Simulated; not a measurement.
# MoNH (triplet): inputs that go wrong at a displaced geometry (v2)

3 inputs are run for MoNH (triplet) as typed; the log has to tell whether the result can be used and what must change.

The runs use an electronic-structure code, Gaussian basis; the settings change from run to run.

20 further runs of the same task are left out: 8 that didn't finish, 12 set aside as unsound or not needed.

## Step 1: What is computed

The geometry is a PBE0/def2-TZVP stationary point (not a proven minimum) with its atoms shifted at random (size 0.100 Å). No spin-orbit coupling is included. Elements past krypton take def2 core potentials.

3 atoms, charge 0, spin multiplicity 3.

Atoms are counted from 1 here; the program's logs count them from 0.

Bond lengths: Mo1–N2 1.668 Å, N2–H3 1.026 Å. Angles: Mo1–N2–H3 169.8°.

## Step 2: Try 1

in.yaml reads:

```yaml
crystal:
  periodic: [false, false, false]
  atoms:
    - {symbol: Mo, position_ang: [0.084376, 0.005225, 1.447431]}
    - {symbol: N, position_ang: [-0.080498, 0.013599, -0.212275]}
    - {symbol: H, position_ang: [-0.003878, -0.018825, -1.235156]}
basis:
  gaussian: {orbitals: def2-SVP}
magnetization: {spin_polarized: false, initial_magnetization: 3}
hamiltonian: {xc: hf}
output: {orbitals: {seedname: orbitals}}
```

Run with:

```
$ dft run in.yaml --threads 1 --pin off --events-out ev --progress --plain --max-ram 2393MiB
```

Output:

```text
Error: a molecule whose nuclei and cores have a total charge of 22 cannot have a net charge of 0 together with 3 unpaired electrons
```

Run time: 0.03 s. Hardware: 1 thread of Arm Neoverse V2, shared host.

**Diagnosis.** The run was refused. The number of unpaired electrons doesn't fit the electron count. Cure: make charge and initial_magnetization agree.

## Step 3: Try 2

in.yaml reads:

```yaml
crystal:
  periodic: [false, false, false]
  atoms:
    - {symbol: Mo, position_ang: [0.084376, 0.005225, 1.447431]}
    - {symbol: N, position_ang: [-0.080498, 0.013599, -0.212275]}
    - {symbol: H, position_ang: [-0.003878, -0.018825, -1.235156]}
basis:
  gaussian: {orbitals: def2-SVP}
correlation: {method: sc_nevpt2, electrons: outside_noble_gas, active_space: {window: {electrons: 4, orbitals: 4}}}
scf: {lower_state_search: off}
magnetization: {spin_polarized: true, initial_magnetization: 2}
```

The command is unchanged.

Output:

```text
Error: invalid value for `correlation.active_space`: it starts from restricted Hartree–Fock orbitals; set hamiltonian.xc: hf without magnetization.spin_polarized
```

Run time: 0.03 s. Hardware: 1 thread of Arm Neoverse V2, shared host.

What is wrong: The run was refused. An active space is asked on unrestricted orbitals. Cure: drop spin_polarized: true.

## Step 4: Try 3

in.yaml reads:

```yaml
crystal:
  periodic: [false, false, false]
  atoms:
    - {symbol: Mo, position_ang: [0.084376, 0.005225, 1.447431]}
    - {symbol: N, position_ang: [-0.080498, 0.013599, -0.212275]}
    - {symbol: H, position_ang: [-0.003878, -0.018825, -1.235156]}
basis:
  gaussian: {orbitals: def2-SVP, fitting: {mean_field: def2-universal-jkfit}}
magnetization: {spin_polarized: false, initial_magnetization: 2}
correlation: {method: sc_nevpt2, electrons: valence, active_space: {window: {electrons: 4, orbitals: 4}, states: [{multiplicity: 3, weights: [1, 1]}], root: 2}}
scf: {lower_state_search: off}
```

Same command.

Output:

```text
Error: the active space averages no state 2, counted from zero
```

It took 0.03 s on 1 thread of Arm Neoverse V2, shared host.

Diagnosis: The run was refused. The root asked for lies beyond the states averaged. Fix: average more states or name a lower root.

## Step 5: Summary

| try | level | ended | cause | time |
| --- | --- | --- | --- | --- |
| 1 | HF/def2-SVP | refused | the number of unpaired electrons doesn't fit the electron count | 0.03 s |
| 2 | NEVPT2(4,4)/def2-SVP | refused | an active space is asked on unrestricted orbitals | 0.03 s |
| 3 | NEVPT2(4,4)/def2-SVP | refused | the root asked for lies beyond the states averaged | 0.03 s |

3 refused.
